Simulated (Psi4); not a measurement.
**UM06-L/def2-TZVP run of CH3Se (SMILES C[Se])**

Aim: the energy change on altering one bond length of CH3Se at UM06-L/def2-TZVP, from 2 runs. 

Program for the calculation: Psi4 1.11.

4 further runs of the same task are left out: 2 that didn't finish, 2 set aside as unsound or not needed.

**1. The structure to begin with**

CH3Se: 5 atoms, total charge 0, spin state doublet. As SMILES, `C[Se]`. Geometry: a GFN2-xTB relaxation, a rough one for these elements and not checked as a minimum.

Bond lengths: C1–Se2 1.948 Å, C1–H3 1.086 Å, C1–H4 1.087 Å, C1–H5 1.086 Å. Angles: Se2–C1–H3 108.9°, Se2–C1–H4 108.9°, Se2–C1–H5 108.8°, H3–C1–H4 110.1°, H3–C1–H5 110.0°, H4–C1–H5 110.1°.

**2. The energy at UM06-L/def2-TZVP**

input.inp reads:

```
memory 1600 mb

molecule m {
  0 2
  C
  Se 1 1.948439
  H 1 1.086383 2 108.92739
  H 1 1.086525 3 110.09145 2 -119.32059
  H 1 1.086286 3 110.03464 4 -121.46966
  symmetry c1
  no_reorient
  no_com
}

set basis def2-TZVP
set reference uks
set puream true
set e_convergence 1e-09
set d_convergence 1e-08
set scf_type pk
set dft_radial_points 99
set dft_spherical_points 590
set maxiter 200

e_tot, wfn = energy("m06-l", return_wfn=True)
oeprop(wfn, "MAYER_INDICES", "MULLIKEN_CHARGES", "WIBERG_LOWDIN_INDICES")
```

Launch:

```sh
$ psi4 -n 1 input.inp input.out
```

input.out:

```text
[...]
  Running in c1 symmetry.
[...]
  Nuclear repulsion =   86.489759563948184
[...]
  Multiplicity = 2
[...]
  Nalpha       = 22
  Nbeta        = 21
[...]
    Number of basis functions: 97
[...]
   @UKS iter   1: -2440.53054771292091   -1.99519e+00   2.23622e-02 ADIIS/DIIS
[...]
   @UKS iter  32: -2441.36011522142735   -1.09139e-11   4.11212e-09 DIIS
[...]
   @S^2 Observed:                7.549329389E-01
[...]
    Orbital Energies [Eh]
    ---------------------
    Alpha Occupied:
       1A   -453.173025     2A    -57.950238     3A    -51.898207
       4A    -51.895995     5A    -51.892098     6A    -10.077616
       7A     -7.816567     8A     -5.709877     9A     -5.705786
      10A     -5.692528    11A     -2.023405    12A     -2.023369
      13A     -2.013227    14A     -2.009993    15A     -2.007388
      16A     -0.719609    17A     -0.588531    18A     -0.405288
      19A     -0.396672    20A     -0.322313    21A     -0.247170
      22A     -0.206058
    Alpha Virtual:
      23A      0.003705    24A      0.068819    25A      0.097098
[...]
  @UKS Final Energy: -2441.36011522142735
   => Energetics <=
    Nuclear Repulsion Energy =             86.4897595639481835
    One-Electron Energy =               -3569.1671824757559079
    Two-Electron Energy =                1134.9782951978277197
    DFT Exchange-Correlation Energy =     -93.6609875074475013
    Empirical Dispersion Energy =           0.0000000000000000
    VV10 Nonlocal Energy =                  0.0000000000000000
    Total Energy =                      -2441.3601152214273498
[...]
 Multipole Moments:
 ------------------------------------------------------------------------------------
     Multipole            Electronic (a.u.)      Nuclear  (a.u.)        Total (a.u.)
 ------------------------------------------------------------------------------------
 L = 1.  Multiply by 2.5417464519 to convert [e a0] to [Debye]
 Dipole X            :         -0.0047126           -0.0011212           -0.0058338
 Dipole Y            :         -0.0063701           -0.0011066           -0.0074766
 Dipole Z            :          8.5864862           -9.1672457           -0.5807595
 Magnitude           :                                                    0.5808369
[...]
  Mulliken Charges: (a.u.)
   Center  Symbol    Alpha    Beta     Spin     Total
       1     C     3.05535  3.10687 -0.05152 -0.16221
       2    SE    17.53481 16.52900  1.00581 -0.06380
       3     H     0.46627  0.46108  0.00518  0.07265
       4     H     0.46953  0.45541  0.01412  0.07506
       5     H     0.47405  0.44764  0.02640  0.07831
   Total alpha = 22.00000, Total beta = 21.00000, Total charge = -0.00000
  Mayer Bond Indices:
  Total Bond Index:
[...]
```

It took 65 s on 1 thread of Intel Xeon 6975P-C (Granite Rapids), shared host; peak memory 0.85 GiB.

**3. The distorted shape, same level**

ch3se.json reads:

```json
{
 "schema_name": "qcschema_input",
 "schema_version": 1,
 "molecule": {
  "schema_name": "qcschema_molecule",
  "schema_version": 2,
  "symbols": ["C", "Se", "H", "H", "H"],
  "geometry": [-0.18352831, -0.42073429, -0.85595523, 2.28951847, 1.79298538, -2.44992032, 0.39417986, -2.37149857, -1.13062692, -0.31250401, 0.23105681, 2.1513965, -2.01567448, -0.10087925, -1.72477571],
  "molecular_charge": 0,
  "molecular_multiplicity": 2,
  "fix_symmetry": "c1"
 },
 "driver": "energy",
 "model": {
  "method": "m06-l",
  "basis": "def2-TZVP"
 },
 "keywords": {
  "reference": "uks",
  "puream": true,
  "e_convergence": 1e-09,
  "d_convergence": 1e-08,
  "scf_type": "pk",
  "dft_radial_points": 99,
  "dft_spherical_points": 590,
  "maxiter": 200,
  "scf_properties": ["DIPOLE", "MAYER_INDICES", "QUADRUPOLE"]
 }
}
```

Launch:

```sh
$ psi4 --qcschema ch3se.json -n 1 --memory 1600MB
```

stdout:

```text
[...]
  Running in c1 symmetry.
[...]
  Nuclear repulsion =   84.419011762674856
[...]
  Multiplicity = 2
[...]
  Nalpha       = 22
  Nbeta        = 21
[...]
    Number of basis functions: 97
[...]
   @UKS iter   1: -2440.40732800013348   -1.99273e+00   2.25304e-02 ADIIS/DIIS
[...]
   @UKS iter  23: -2441.28526854078518   -3.63798e-12   9.00388e-09 DIIS
[...]
   @S^2 Observed:                7.583774782E-01
[...]
    Orbital Energies [Eh]
    ---------------------
    Alpha Occupied:
       1A   -453.175222     2A    -57.952368     3A    -51.900226
       4A    -51.898214     5A    -51.894199     6A    -10.116233
       7A     -7.818596     8A     -5.711726     9A     -5.708073
      10A     -5.694458    11A     -2.025475    12A     -2.025334
      13A     -2.015015    14A     -2.012138    15A     -2.009365
      16A     -0.708477    17A     -0.577594    18A     -0.400785
      19A     -0.355378    20A     -0.320230    21A     -0.244137
      22A     -0.206943
    Alpha Virtual:
      23A     -0.055437    24A      0.009479    25A      0.077632
[...]
  @UKS Final Energy: -2441.28526854078518
   => Energetics <=
    Nuclear Repulsion Energy =             84.4190117626748560
    One-Electron Energy =               -3564.9732307347949245
    Two-Electron Energy =                1132.7890809785108104
    DFT Exchange-Correlation Energy =     -93.5201305471760094
    Empirical Dispersion Energy =           0.0000000000000000
    VV10 Nonlocal Energy =                  0.0000000000000000
    Total Energy =                      -2441.2852685407851823
[...]
 Multipole Moments:
 ------------------------------------------------------------------------------------
     Multipole            Electronic (a.u.)      Nuclear  (a.u.)        Total (a.u.)
 ------------------------------------------------------------------------------------
 L = 1.  Multiply by 2.5417464519 to convert [e a0] to [Debye]
 Dipole X            :          5.8153897           -6.1817672           -0.3663775
 Dipole Y            :          5.0481277           -5.3926377           -0.3445101
 Dipole Z            :         -4.3400312            4.5127935            0.1727623
 Magnitude           :                                                    0.5317579
 L = 2.  Multiply by 1.3450342976 to convert [e a0^2] to [Debye ang]
 Quadrupole XX       :        -72.6906908           53.4845613          -19.2061295
 Quadrupole XY       :        -40.7670062           42.2418114            1.4748052
[...]
```

The result, in JSON:

```text
{
 "driver": "energy",
 "model": {
  "method": "m06-l",
  "basis": "def2-TZVP"
 },
 "success": true,
 "return_result": -2441.285268540785,
 "properties": {
  "calcinfo_nbasis": 97,
  "calcinfo_nmo": 97,
  "calcinfo_nalpha": 22,
  "calcinfo_nbeta": 21,
  "calcinfo_natom": 5,
  "nuclear_repulsion_energy": 84.41901176267486,
  "return_energy": -2441.285268540785,
  "scf_one_electron_energy": -3564.973230734795,
  "scf_two_electron_energy": 1132.7890809785108,
  "scf_xc_energy": -93.52013054717601,
  "scf_dipole_moment": [-0.36637751994910506, -0.3445100583588889, 0.17276229273253918],
  "scf_total_energy": -2441.285268540785,
  "scf_iterations": 23
 }
}
```

Wall time 54 s (1 thread of Intel Xeon 6975P-C (Granite Rapids), shared host); peak memory 0.85 GiB.

**4. Summary of results**

Level: UM06-L/def2-TZVP.

| quantity | value |
| --- | --- |
| first shape: total energy | -2441.36012 Eh |
| first shape: dipole moment | 1.48 D |
| first shape: HOMO energy (highest over α and β) | -5.23 eV |
| first shape: LUMO energy (lowest over α and β) | -4.62 eV |
| first shape: ⟨S²⟩ | 0.755 |
| distorted shape: total energy | -2441.28527 Eh |
| distorted shape: dipole moment | 1.35 D |
| distorted shape: HOMO energy (highest over α and β) | -5.27 eV |
| distorted shape: LUMO energy (lowest over α and β) | -4.70 eV |
| distorted shape: ⟨S²⟩ | 0.758 |
| energy change with the C1–H4 bond stretched from 1.087 to 1.630 Å | 2.037 eV |

**Reading.** With the C1–H4 bond stretched from 1.087 to 1.630 Å the energy rises by 2.04 eV (197 kJ/mol). The first shape isn't relaxed at this level, so the change isn't measured from a minimum.
